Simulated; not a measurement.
**Mg3Ti5N8: relaxing cell and atoms**

The task, for Mg3Ti5N8: 3 runs in a chain (relaxing cell and atoms).

Computed with an electronic-structure code (DFT PBEsol, scalar-relativistic, plane waves, PAW, unless a step's input says otherwise).

**1. The system as given**

Symmetry: Pm, No. 6, monoclinic system. Conventional cell: a = 8.480 Å, b = 4.240 Å, c = 8.480 Å, α = 90.00°, β = 90.00°, γ = 90.00°. Ti (site symmetry m) has 6 N at 2.12 Å as nearest neighbours. Mg (site symmetry m) has 6 N at 2.12 Å as nearest neighbours. Only part of the 32 independent sites is listed.

Coordinates:

```cif
data_structure
_symmetry_space_group_name_H-M 'Pm'
_symmetry_Int_Tables_number 6
_cell_length_a 8.4800
_cell_length_b 4.2400
_cell_length_c 8.4800
_cell_angle_alpha 90.000
_cell_angle_beta 90.000
_cell_angle_gamma 90.000
_cell_volume 304.90
loop_
_atom_site_label
_atom_site_type_symbol
_atom_site_symmetry_multiplicity
_atom_site_Wyckoff_symbol
_atom_site_fract_x
_atom_site_fract_y
_atom_site_fract_z
_atom_site_occupancy
Ti1 Ti 1 a 0.00000 0.00000 0.00000 1
Ti2 Ti 1 b 0.00000 0.50000 0.25000 1
Ti3 Ti 1 b 0.25000 0.50000 0.00000 1
Ti4 Ti 1 a 0.25000 0.00000 0.25000 1
Ti5 Ti 1 a 0.00000 0.00000 0.50000 1
Mg1 Mg 1 b 0.00000 0.50000 0.75000 1
Ti6 Ti 1 b 0.25000 0.50000 0.50000 1
Ti7 Ti 1 a 0.25000 0.00000 0.75000 1
Mg2 Mg 1 a 0.50000 0.00000 0.00000 1
Mg3 Mg 1 b 0.50000 0.50000 0.25000 1
Mg4 Mg 1 b 0.75000 0.50000 0.00000 1
Ti8 Ti 1 a 0.75000 0.00000 0.25000 1
Mg5 Mg 1 a 0.50000 0.00000 0.50000 1
Ti9 Ti 1 b 0.50000 0.50000 0.75000 1
Ti10 Ti 1 b 0.75000 0.50000 0.50000 1
Mg6 Mg 1 a 0.75000 0.00000 0.75000 1
N1 N 1 a 0.25000 0.00000 0.00000 1
N2 N 1 b 0.25000 0.50000 0.25000 1
N3 N 1 b 0.50000 0.50000 0.00000 1
N4 N 1 a 0.50000 0.00000 0.25000 1
N5 N 1 a 0.25000 0.00000 0.50000 1
N6 N 1 b 0.25000 0.50000 0.75000 1
N7 N 1 b 0.50000 0.50000 0.50000 1
N8 N 1 a 0.50000 0.00000 0.75000 1
N9 N 1 a 0.75000 0.00000 0.00000 1
N10 N 1 b 0.75000 0.50000 0.25000 1
N11 N 1 b 0.00000 0.50000 0.00000 1
N12 N 1 a 0.00000 0.00000 0.25000 1
N13 N 1 a 0.75000 0.00000 0.50000 1
N14 N 1 b 0.75000 0.50000 0.75000 1
N15 N 1 b 0.00000 0.50000 0.50000 1
N16 N 1 a 0.00000 0.00000 0.75000 1
```

**2. Relaxing cell and atoms: Mg3Ti5N8, no spin**

input.yaml

```yaml
crystal:
  lattice:
    - [8.48, 0.0, 0.0]
    - [0.0, 8.48, 0.0]
    - [0.0, 0.0, 4.24]
  atoms:
    - { symbol: Ti, position: [0.0, 0.0, 0.0] }
    - { symbol: Ti, position: [0.0, 0.25, 0.5] }
    - { symbol: Ti, position: [0.25, 0.0, 0.5] }
    - { symbol: Ti, position: [0.25, 0.25, 0.0] }
    - { symbol: Ti, position: [0.0, 0.5, 0.0] }
    - { symbol: Mg, position: [0.0, 0.75, 0.5] }
    - { symbol: Ti, position: [0.25, 0.5, 0.5] }
    - { symbol: Ti, position: [0.25, 0.75, 0.0] }
    - { symbol: Mg, position: [0.5, 0.0, 0.0] }
    - { symbol: Mg, position: [0.5, 0.25, 0.5] }
    - { symbol: Mg, position: [0.75, 0.0, 0.5] }
    - { symbol: Ti, position: [0.75, 0.25, 0.0] }
    - { symbol: Mg, position: [0.5, 0.5, 0.0] }
    - { symbol: Ti, position: [0.5, 0.75, 0.5] }
    - { symbol: Ti, position: [0.75, 0.5, 0.5] }
    - { symbol: Mg, position: [0.75, 0.75, 0.0] }
    - { symbol: "N", position: [0.25, 0.0, 0.0] }
    - { symbol: "N", position: [0.25, 0.25, 0.5] }
    - { symbol: "N", position: [0.5, 0.0, 0.5] }
    - { symbol: "N", position: [0.5, 0.25, 0.0] }
    - { symbol: "N", position: [0.25, 0.5, 0.0] }
    - { symbol: "N", position: [0.25, 0.75, 0.5] }
    - { symbol: "N", position: [0.5, 0.5, 0.5] }
    - { symbol: "N", position: [0.5, 0.75, 0.0] }
    - { symbol: "N", position: [0.75, 0.0, 0.0] }
    - { symbol: "N", position: [0.75, 0.25, 0.5] }
    - { symbol: "N", position: [0.0, 0.0, 0.5] }
    - { symbol: "N", position: [0.0, 0.25, 0.0] }
    - { symbol: "N", position: [0.75, 0.5, 0.0] }
    - { symbol: "N", position: [0.75, 0.75, 0.5] }
    - { symbol: "N", position: [0.0, 0.5, 0.5] }
    - { symbol: "N", position: [0.0, 0.75, 0.0] }
scf:
  occupations: { method: methfessel_paxton, width: 0.1 }
output:
  forces: true
  stress: true
  eigenvalues: true
  write_density: true
  write_potential: true
  elf: true
  volumetric_format: npy
kpoints:
  mp_grid: { grid: [4, 4, 8] }
hamiltonian:
  xc: pbesol
relax:
  f_tol: 0.01
  adjacent_minimum: "off"
  cell: { stress_tol: 0.05, fix: [shape] }
```

Run with:

```sh
> dft run input.yaml --threads 4 --pin off --max-ram 14336MiB --backend cpu --events-out ev --progress --plain --runs-dir out
```

Standard output:

```text
Warning: RAYON_NUM_THREADS=4 ignored (pool sized by the plan → 4); use --threads N
Engine: dft, x86_64-unknown-linux-gnu
Pseudopotentials: kind: paw
Pseudopotential: Ti, paw, valence charge 12, recommended cutoff 420 eV (normal), Ti.paw
Pseudopotential: Mg, paw, valence charge 10, recommended cutoff 420 eV (normal), Mg.paw
Pseudopotential: N, paw, valence charge 5, recommended cutoff 420 eV (normal), N.paw
Functional definition: PBEsol
  exchange = pbesol_x
  correlation = pbesol_c
Crystal: 32 atoms, lattice volume = 304.900 Å³
Basis set: ecut = 420 eV, 5919 PW (Γ), exchange–correlation on 120×120×60 points (8 copies of the dense FFT grid, shifted against one another)
Bands: 162, of which v1, the nominal top of the filled ones, is band 130 counted from 1 (129 counted from 0)
Symmetry: 2 space group operations
Space group: Pm (ITA 6), of the structure as read, at distance tolerance 6.7e-5 Å
k-points: 50 of 128 (time reversal used)
Non-local potential: Ti, projectors of the file, l = 0: 3, l = 1: 2, l = 2: 3, l = 3: 1
Non-local potential: Mg, projectors of the file, l = 0: 3, l = 1: 2, l = 2: 1
Non-local potential: N, projectors of the file, l = 0: 2, l = 1: 2, l = 2: 1
PAW form: soft (Blöchl's): semilocal exchange-correlation on the pseudo side does not see the compensation charge
PAW frozen core: Ti, regenerated for the run's functional, and the local potential with it (the file was generated under x = pbe(κ = 0.804, μ = 0.2195149727645171), c = pbe(β = 0.06672455060314922))
PAW frozen core: Mg, regenerated for the run's functional, and the local potential with it (the file was generated under x = pbe(κ = 0.804, μ = 0.2195149727645171), c = pbe(β = 0.06672455060314922))
PAW frozen core: N, regenerated for the run's functional, and the local potential with it (the file was generated under x = pbe(κ = 0.804, μ = 0.2195149727645171), c = pbe(β = 0.06672455060314922))
PAW one-centre angular grid: Ti, 590 points (default); XC on 64 Gauss nodes
PAW one-centre angular grid: Mg, 110 points (default); XC on 64 Gauss nodes
PAW one-centre angular grid: N, 110 points (default); XC on 64 Gauss nodes
Initial density: superposition of atomic densities (neutral atoms: chi_scale 0, normalization atom), corrected by the library's trained network
Initial wavefunctions: pseudopotential atomic-orbital guess
Functional: x = pbesol(κ = 0.804, μ = 0.12345679012345678), c = pbesol(β = 0.046)
SCF iter   1: F=—  HF=-42315.694969 eV  |F-HF|=—  |Δ(HF+E_count)|=         —  Δρ=1.18e-2  dr2=5.44e-1  ethr=1.77e-3  ⟨swp⟩=5.3  Hψ=29395  notcnv=0
preconditioner: auto → Kerker (q_TF=auto, 2.657 Å⁻¹)  [metal: Δε(μ)=0.024 eV  Ē_g=8.222 eV  σ=0.100 eV  W_gap=0.20  n_scr=86 (ndim 8)  ℏωp=24.4 eV  f_vac=0.000  D(μ)=4.91/eV (n_scr^D=30)]
SCF iter   2: F=—  HF=-42315.586461 eV  |F-HF|=—  |Δ(HF+E_count)|=   1.09e-1  S|Δr|=    0.00e0  Δρ=5.06e-3  dr2=1.78e-1  ethr=2.09e-4  ⟨swp⟩=2.0  Hψ=11614  notcnv=0  defer=1190
SCF iter   3: F=—  HF=-42315.556599 eV  |F-HF|=—  |Δ(HF+E_count)|=   2.99e-2  S|Δr|=    0.00e0  Δρ=1.24e-3  dr2=3.21e-2  ethr=6.85e-5  ⟨swp⟩=2.0  Hψ=9825  notcnv=0  defer=1190
SCF iter   4: F=—  HF=-42315.551719 eV  |F-HF|=—  |Δ(HF+E_count)|=   4.88e-3  S|Δr|=    0.00e0  Δρ=3.93e-4  dr2=3.09e-3  ethr=1.24e-5  ⟨swp⟩=2.0  Hψ=8829  notcnv=0  defer=1190
SCF iter   5: F=—  HF=-42315.551228 eV  |F-HF|=—  |Δ(HF+E_count)|=   4.91e-4  S|Δr|=    0.00e0  Δρ=1.69e-4  dr2=2.03e-4  ethr=1.19e-6  ⟨swp⟩=2.0  Hψ=9447  notcnv=0  defer=1190
SCF iter   6: F=—  HF=-42315.551197 eV  |F-HF|=—  |Δ(HF+E_count)|=   3.18e-5  S|Δr|=    0.00e0  Δρ=4.53e-5  dr2=3.18e-5  ethr=7.80e-8  ⟨swp⟩=2.0  Hψ=10193  notcnv=0  defer=1190
SCF iter   7: F=—  HF=-42315.548808 eV  |F-HF|=—  |Δ(HF+E_count)|=   2.39e-3  S|Δr|=    0.00e0  Δρ=2.25e-5  dr2=5.93e-6  ethr=1.22e-8  ⟨swp⟩=2.0  Hψ=14567  notcnv=0  defer=1190
SCF iter   8: F=—  HF=-42315.548807 eV  |F-HF|=—  |Δ(HF+E_count)|=   1.04e-6  S|Δr|=    0.00e0  Δρ=8.35e-6  dr2=5.89e-7  ethr=2.28e-9  ⟨swp⟩=2.0  Hψ=9417  notcnv=0  defer=1190
SCF iter   9: F=-42315.548807 eV  HF=-42315.548807 eV  |F-HF|=5.30e-8  |Δ(HF+E_count)|=   1.17e-7  S|Δr|=    0.00e0  Δρ=3.08e-6  dr2=6.75e-8  ethr=3.85e-11  ⟨swp⟩=12.7  Hψ=54935  notcnv=0
SCF 1 converged in 9 iterations: F = -42315.548807 eV  dr2 = 6.75e-8
relax step   1: F+E_penalty+E_count = -42315.54880690 eV  Δ(F+E_penalty+E_count) = +0.000e0 eV  max|allowed force component| = 2.234e0 eV/Å  Δτ_max = 0.0000 Å  P = -2.938 GPa  Ω = 304.900 Å³  fix = [alpha, beta, gamma, b/a, c/a]  reactions: b/a +0.232, c/a +1.190 GPa; gamma -0.200 GPa/rad  (9 SCF iters, dr2 threshold 1.00e-7 eV, accepted)
[... from here on, the SCF cycles and remarks between the steps are left out, and one step in 2 is shown ...]
relax step   2: F+E_penalty+E_count = -42316.76233731 eV  Δ(F+E_penalty+E_count) = -1.214e0 eV  max|allowed force component| = 7.904e-1 eV/Å  Δτ_max = 0.0787 Å  P = +0.117 GPa  Ω = 302.296 Å³  energy of the carried Pulay correction = +8.072e-3 eV  fix = [alpha, beta, gamma, b/a, c/a]  reactions: b/a +0.419, c/a -0.013 GPa; gamma -0.607 GPa/rad  (7 SCF iters, dr2 threshold 3.20e-6 eV, accepted)
relax step   4: F+E_penalty+E_count = -42316.91315890 eV  Δ(F+E_penalty+E_count) = -5.450e-3 eV  max|allowed force component| = 8.383e-2 eV/Å  Δτ_max = 0.0127 Å  P = -0.113 GPa  Ω = 303.703 Å³  energy of the carried Pulay correction = +3.704e-3 eV  fix = [alpha, beta, gamma, b/a, c/a]  reactions: b/a +0.539, c/a -0.928 GPa; gamma -0.761 GPa/rad  (5 SCF iters, dr2 threshold 2.24e-6 eV, accepted)
relax step   6: F+E_penalty+E_count = -42316.91536527 eV  Δ(F+E_penalty+E_count) = -2.206e-3 eV  max|allowed force component| = 2.867e-2 eV/Å  Δτ_max = 0.0061 Å  P = +0.037 GPa  Ω = 303.545 Å³  energy of the carried Pulay correction = +4.194e-3 eV  fix = [alpha, beta, gamma, b/a, c/a]  reactions: b/a +0.549, c/a -0.942 GPa; gamma -0.751 GPa/rad  (9 SCF iters, accepted)
relax step   8: F+E_penalty+E_count = -42316.91538417 eV  Δ(F+E_penalty+E_count) = -1.890e-5 eV  max|allowed force component| = 8.242e-3 eV/Å  Δτ_max = 0.0043 Å  P = -0.045 GPa  Ω = 303.660 Å³  energy of the carried Pulay correction = +3.835e-3 eV  fix = [alpha, beta, gamma, b/a, c/a]  reactions: b/a +0.561, c/a -0.964 GPa; gamma -0.740 GPa/rad  (9 SCF iters, accepted)
relax step  10: F+E_penalty+E_count = -42316.91186831 eV  Δ(F+E_penalty+E_count) = -2.781e-4 eV  max|allowed force component| = 3.066e-3 eV/Å  Δτ_max = 0.0010 Å  P = -0.002 GPa  Ω = 303.583 Å³  energy of the carried Pulay correction = +2.386e-4 eV  fix = [alpha, beta, gamma, b/a, c/a]  reactions: b/a +0.564, c/a -0.970 GPa; gamma -0.739 GPa/rad  (6 SCF iters, dr2 threshold 1.10e-8 eV, accepted)
relax step  11: F+E_penalty+E_count = -42316.91129936 eV  Δ(F+E_penalty+E_count) = +5.689e-4 eV  max|allowed force component| = 3.080e-3 eV/Å  Δτ_max = 0.0000 Å  P = -0.003 GPa  Ω = 303.583 Å³  fix = [alpha, beta, gamma, b/a, c/a]  reactions: b/a +0.564, c/a -0.970 GPa; gamma -0.739 GPa/rad  stress off target by 2.52e-3 GPa on what of the cell is left free  SCF on the basis re-selected at this cell (its energy is not comparable with the rows above)  (6 SCF iters)
[... 1 line left out ...]
SCF converged after 6 iterations
Stability not checked: this state was not tested for a lower state beside it, because cold or Methfessel-Paxton smearing, or corrected tetrahedra, fill the levels in a way that the test cannot read (fill_not_monotonic; see scf.lower_state_search)
Free energy (F): -42316.911299 eV
Harris-Foulkes:  -42316.911299 eV  (|F-HF|=7.28e-11)
Internal energy: -42316.912968 eV  (E = F + TS)
E sigma→0 (E₀):  -42316.911717 eV
Entropy (-TS):   0.001669 eV (0.052 meV/atom)
Fermi energy:    14.309314 eV
--- Per-component energies (eV) ---
  E_band       = -2689.992662
  E_kinetic    = 5312.341677
  E_local      = -17015.095651  (includes V_loc(G=0)·N_el)
  E_nonlocal   = 1360.387663
  E_hartree    = 6244.441477
  E_xc         = -2127.860644
  E_vxc        = -2703.404699  (∫ρ·V_xc dr)
  E_paw        = -13848.538572  (= ΣΔE_a)
  E_vpaw       = -2133.107454  (= ΣTr[D̂ρ^β])
  E_aug_tail   = 0.002649  (compensation charges beyond the density's cutoff)
  E_ewald      = -22244.788165
  E_core_change = 2.196598  (= ΣΔE_core)
  E_smearing   = 0.001669  (= −TS)
  E_closure    = 0.000000  (closes the sum)
  Σ components = -42316.911299   (vs F -42316.911299, Δ=0.00e0)
--- Forces (eV/Å), atoms counted from 1 ---
  atom   1  Ti    -0.00295017    -0.00047914     0.00000000
  atom   2  Ti     0.00041232     0.00014960     0.00000000
  atom   3  Ti    -0.00059228     0.00113137     0.00000000
  atom   4  Ti     0.00102910     0.00160788     0.00000000
  atom   5  Ti     0.00221070     0.00050644     0.00000000
  atom   6  Mg     0.00028613    -0.00147441     0.00000000
  atom   7  Ti     0.00042457    -0.00138429     0.00000000
  atom   8  Ti     0.00030046     0.00001789     0.00000000
  atom   9  Mg     0.00040284    -0.00201780     0.00000000
  atom  10  Mg     0.00016100    -0.00047469     0.00000000
  atom  11  Mg     0.00181356    -0.00152902     0.00000000
  atom  12  Ti    -0.00047960     0.00124086     0.00000000
  atom  13  Mg     0.00043093    -0.00152635     0.00000000
  atom  14  Ti     0.00036902     0.00085766     0.00000000
  atom  15  Ti    -0.00092693     0.00307997     0.00000000
  atom  16  Mg     0.00213225     0.00001528     0.00000000
  atom  17  N     -0.00061520     0.00096109     0.00000000
  atom  18  N      0.00017546    -0.00078097     0.00000000
  atom  19  N     -0.00115858     0.00099019     0.00000000
  atom  20  N     -0.00020724    -0.00011888     0.00000000
  atom  21  N      0.00023762    -0.00008176     0.00000000
  atom  22  N      0.00015296    -0.00017780     0.00000000
  atom  23  N     -0.00232128     0.00087845     0.00000000
  atom  24  N     -0.00212543     0.00073696     0.00000000
  atom  25  N      0.00060583     0.00021978     0.00000000
  atom  26  N     -0.00037282    -0.00102630     0.00000000
  atom  27  N      0.00021856    -0.00097052     0.00000000
  atom  28  N      0.00021486     0.00012018     0.00000000
  atom  29  N     -0.00136076     0.00024767     0.00000000
  atom  30  N     -0.00016469    -0.00027998     0.00000000
  atom  31  N      0.00027830     0.00043395     0.00000000
  atom  32  N      0.00142208    -0.00087695     0.00000000
  max |Σ_I F_I| component: 3.66e-6 eV/Å
--- Stress (GPa, compression-positive) ---
        0.403668       0.738585       0.000000
        0.738585       0.561276       0.000000
        0.000000       0.000000      -0.972518
  P = ⅓ Tr σ = -0.0025 GPa (-0.025 kbar)
--- Band table (eV; the first three rows and the last of 50) ---
[... 4 lines left out ...]
--- Relaxed structure (9 steps of the walk, 7 accepted, 2 SCFs on fresh bases) ---
  F+E_penalty+E_count = -42316.91129936 eV   max|allowed force component| = 3.080e-3 eV/Å   (the final SCF, on the basis selected at the relaxed cell)
  cell:  # Å, volume = 303.5829 Å³
    - [8.46777085207885, -1.4545707130179684e-111, 0.0]
    - [-1.4545707130179684e-111, 8.46777085207885, 0.0]
    - [0.0, 0.0, 4.233885426039425]
  atoms:
    - { symbol: Ti, position: [-0.004354694152263693, 0.001997608469985069, 0.0] }
    - { symbol: Ti, position: [-0.0010759909488714365, 0.24868345968858283, 0.5] }
    - { symbol: Ti, position: [0.25686074159851663, -0.002372073039031136, 0.5] }
    - { symbol: Ti, position: [0.2600345338098562, 0.24935256089100286, 0.0] }
    - { symbol: Ti, position: [-0.0005458662505020597, 0.502545195965193, 0.0] }
    - { symbol: Mg, position: [-0.005789425779452765, 0.7526127989358637, 0.5] }
    - { symbol: Ti, position: [0.25283645891783685, 0.5021518063282182, 0.5] }
    - { symbol: Ti, position: [0.250665174272166, 0.7502810549545673, 0.0] }
    - { symbol: Mg, position: [0.5043076337963263, -0.00014566152405985237, 0.0] }
    - { symbol: Mg, position: [0.5018547235967242, 0.24824531652557716, 0.5] }
    - { symbol: Mg, position: [0.7458115615302082, -0.0029801782122641832, 0.5] }
    - { symbol: Ti, position: [0.7454616167082114, 0.24734264673478926, 0.0] }
    - { symbol: Mg, position: [0.501887220149156, 0.49920952768700927, 0.0] }
    - { symbol: Ti, position: [0.5030285647717777, 0.7501862053379923, 0.5] }
    - { symbol: Ti, position: [0.7472300976724466, 0.5043492704027158, 0.5] }
    - { symbol: Mg, position: [0.7490045386955461, 0.752814678243424, 0.0] }
    - { symbol: N, position: [0.24408925381787347, 0.0013748756004699112, 0.0] }
    - { symbol: N, position: [0.24684201949080267, 0.25087074073555965, 0.5] }
    - { symbol: N, position: [0.4884267606967629, -0.010094097197387677, 0.5] }
    - { symbol: N, position: [0.49890896756070185, 0.24940815260980312, 0.0] }
    - { symbol: N, position: [0.24550974902653921, 0.49854788771240355, 0.0] }
    - { symbol: N, position: [0.2532540812497728, 0.7490834518326849, 0.5] }
    - { symbol: N, position: [0.49871821554316065, 0.5069514475726918, 0.5] }
    - { symbol: N, position: [0.48854432198752046, 0.749507009761212, 0.0] }
    - { symbol: N, position: [0.7611140848809319, 0.009579301711704616, 0.0] }
    - { symbol: N, position: [0.7560264418484359, 0.25632783466775294, 0.5] }
    - { symbol: N, position: [0.006000947749756567, 0.005806959731700756, 0.5] }
    - { symbol: N, position: [0.001092586058621836, 0.2506339529870814, 0.0] }
    - { symbol: N, position: [0.757153113573432, 0.4922049127043245, 0.0] }
    - { symbol: N, position: [0.7390175036039673, 0.7393636550694355, 0.5] }
    - { symbol: N, position: [0.0011256624545318986, 0.4972069702769465, 0.5] }
    - { symbol: N, position: [0.006959402069506988, 0.7489527268340522, 0.0] }
```

Run time: 9.4 min. Hardware: 4 threads of Intel Xeon Platinum 8488C (Sapphire Rapids), shared host; peak memory 2.7 GiB.

Relaxation path:

| step | E - E(step 1) (eV/cell) | largest force component (eV/Å) | pressure (GPa) | volume (Å³) |
| --- | --- | --- | --- | --- |
| 1 | 0.0000 | 2.2338 | -2.94 | 304.90 |
| 2 | -1.2135 | 0.7904 | 0.12 | 302.30 |
| 3 | -1.3589 | 0.1893 | 0.50 | 303.06 |
| 4 | -1.3644 | 0.0838 | -0.11 | 303.70 |
| 5 | -1.3633 | 0.0897 | -0.25 | 303.92 |
| 6 | -1.3666 | 0.0287 | 0.04 | 303.54 |
| 7 | -1.3659 | 0.0669 | -0.01 | 303.63 |
| 8 | -1.3666 | 0.0082 | -0.05 | 303.66 |
| 9 | -1.3628 | 0.0083 | -0.07 | 303.66 |
| 10 | -1.3631 | 0.0031 | 0.00 | 303.58 |
| 11 | -1.3625 | 0.0031 | 0.00 | 303.58 |

Step 1 is the start. Steps 9, 11 each repeat the geometry before them on a plane-wave basis chosen anew, so the energy can jump there without any move. Steps 5, 7 were tried and not accepted.

|  | before | after | change |
| --- | --- | --- | --- |
| a (Å) | 8.480 | 8.468 | -0.1 % |
| b (Å) | 8.480 | 8.468 | -0.1 % |
| c (Å) | 4.240 | 4.234 | -0.1 % |
| volume (Å³/atom) | 9.53 | 9.49 | -0.4 % |
| shortest distance (Å) | 2.120 | 1.962 | -7.5 % |
| space group (0.01 Å) | Pm | Pm | same |

Forces and stress were held to the start's 2 operations: a distortion of lower symmetry was not tested.

Density in a lattice plane of the grid's cell (edges 8.47 and 8.47 Å, at 0.000 of the third edge), which holds Ti and Mg and N.

Ten even steps from ' ' (0.12 e/Å³) to '@' (29.05 e/Å³):
```
::..                    ::..                  ..
                                                
                                                
          ..::..                  ..--..        
....      ::--::      ....        ==@@--        
          ..::..                    ::          
                                                
                                                
::..                  ..::..                  ..
--::      ....        --@@==        ....      ::
::..                  ..::..                  ..
                                                
                                                
          ..::..                  ..::..        
....      ::--::..    ......      ::--::        
          ..::..                  ..::..        
                                                
                                                
::..                    ::..        ..        ..
--::      ....        --@@++        ....      ::
```
Columns run along the first of these edges and rows up along the second, over one cell in 24 and 20 even steps from the bottom left corner. Atoms in the plane (fractional): Ti at (1.00, 0.00), Ti at (0.26, 0.25), Ti at (1.00, 0.50), Ti at (0.25, 0.75), Mg at (0.50, 1.00), Ti at (0.75, 0.25), Mg at (0.50, 0.50), Mg at (0.75, 0.75), N at (0.24, 0.00), N at (0.50, 0.25), N at (0.25, 0.50), N at (0.49, 0.75), N at (0.76, 0.01), N at (0.00, 0.25), N at (0.76, 0.49), N at (0.01, 0.75).

ELF in the same plane.

Values, 12 rows by 12 columns:
```
0.48 0.11 0.61 0.77 0.54 0.05 0.17 0.04 0.56 0.81 0.66 0.13
0.79 0.64 0.11 0.49 0.13 0.71 0.83 0.63 0.04 0.19 0.05 0.59
0.06 0.78 0.50 0.02 0.50 0.80 0.13 0.82 0.20 0.20 0.15 0.82
0.77 0.65 0.12 0.49 0.13 0.71 0.82 0.63 0.04 0.16 0.05 0.61
0.54 0.12 0.60 0.78 0.56 0.05 0.16 0.04 0.58 0.82 0.63 0.13
0.00 0.48 0.80 0.09 0.81 0.15 0.21 0.19 0.80 0.13 0.80 0.48
0.50 0.11 0.64 0.79 0.59 0.05 0.18 0.05 0.62 0.80 0.70 0.11
0.77 0.59 0.09 0.48 0.17 0.66 0.81 0.64 0.13 0.49 0.10 0.56
0.04 0.78 0.40 0.05 0.55 0.78 0.08 0.79 0.54 0.03 0.47 0.77
0.79 0.59 0.09 0.49 0.16 0.67 0.82 0.65 0.14 0.51 0.11 0.53
0.52 0.12 0.64 0.77 0.56 0.06 0.17 0.05 0.62 0.78 0.73 0.15
0.00 0.48 0.80 0.05 0.81 0.14 0.20 0.23 0.80 0.12 0.80 0.52
```
Columns run along the first of these edges and rows up along the second, over one cell in 12 and 12 even steps from the bottom left corner. Atoms in the plane (fractional): Ti at (1.00, 0.00), Ti at (0.26, 0.25), Ti at (1.00, 0.50), Ti at (0.25, 0.75), Mg at (0.50, 1.00), Ti at (0.75, 0.25), Mg at (0.50, 0.50), Mg at (0.75, 0.75), N at (0.24, 0.00), N at (0.50, 0.25), N at (0.25, 0.50), N at (0.49, 0.75), N at (0.76, 0.01), N at (0.00, 0.25), N at (0.76, 0.49), N at (0.01, 0.75).

Both are smooth fields of the valence electrons: close to the nuclei they are not physical.

Outside the cores ELF peaks at 0.85 beside N, off the lines to its neighbours, 0.7 Å from N; 0.84 in the shell around N, 0.7 Å from N; 0.84 on the N–Mg line, 0.8 Å from N.

(Continued in part 2 of 3.)
